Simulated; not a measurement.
# Hg: alloying with Zn

Program: an electronic-structure code. Level of theory: DFT PBE, scalar-relativistic, plane waves, PAW. These are calculated values, not measurements.

### 1 The structure to begin with

Symmetry: I4_1/amd, No. 141, tetragonal system. Conventional cell: a = 6.011 Å, b = 6.011 Å, c = 3.205 Å, α = 90.00°, β = 90.00°, γ = 90.00°. Hg (site symmetry -4m2) is surrounded by 6 Hg at 3.11 to 3.20 Å.

Coordinates:

```cif
data_structure
_symmetry_space_group_name_H-M 'P 1'
_symmetry_Int_Tables_number 1
_cell_length_a 4.5424
_cell_length_b 4.5424
_cell_length_c 4.5424
_cell_angle_alpha 97.149
_cell_angle_beta 97.149
_cell_angle_gamma 138.685
_cell_volume 57.90
loop_
_atom_site_label
_atom_site_type_symbol
_atom_site_fract_x
_atom_site_fract_y
_atom_site_fract_z
_atom_site_occupancy
Hg1 Hg 0.75000 0.25000 0.50000 1
Hg2 Hg 0.00000 0.00000 0.00000 1
```

It goes back to a database entry, which need not be the stable form.

This cell was relaxed beforehand with the same method: volume 28.95 Å³/atom, gap on the mesh none (metal).

(A quick probe on a coarse mesh, which set the mesh and smearing, is not shown.)

### 3 Full relaxation (Zn, the other end member)

Input file input.yaml:

```yaml
crystal:
  lattice:
    - [-2.8513102622, 2.8513102622, 1.5203032034]
    - [2.8513102622, -2.8513102622, 1.5203032034]
    - [2.8513102622, 2.8513102622, -1.5203032034]
  atoms:
    - { symbol: Zn, position: [0.75, 0.25, 0.5] }
    - { symbol: Zn, position: [0.0, 0.0, 0.0] }
basis:
  ecutwfc: 420
kpoints:
  mp_grid: { grid: [16, 16, 16] }
hamiltonian:
  xc: pbe
scf:
  occupations: { method: gaussian, width: 0.1 }
output:
  forces: true
  stress: true
  eigenvalues: true
relax:
  adjacent_minimum: "off"
  f_tol: 0.01
  max_steps: 60
  cell: { stress_tol: 0.1 }
```

Launch:

```sh
> dft run input.yaml --threads 1 --pin off --max-ram 2560MiB --backend cpu --events-out ev --progress --plain --runs-dir out
```

What time and memory should one allow on 1 thread of Intel Xeon 6975P-C (Granite Rapids), shared host?

About 73 s, with a peak of 0.59 GiB.
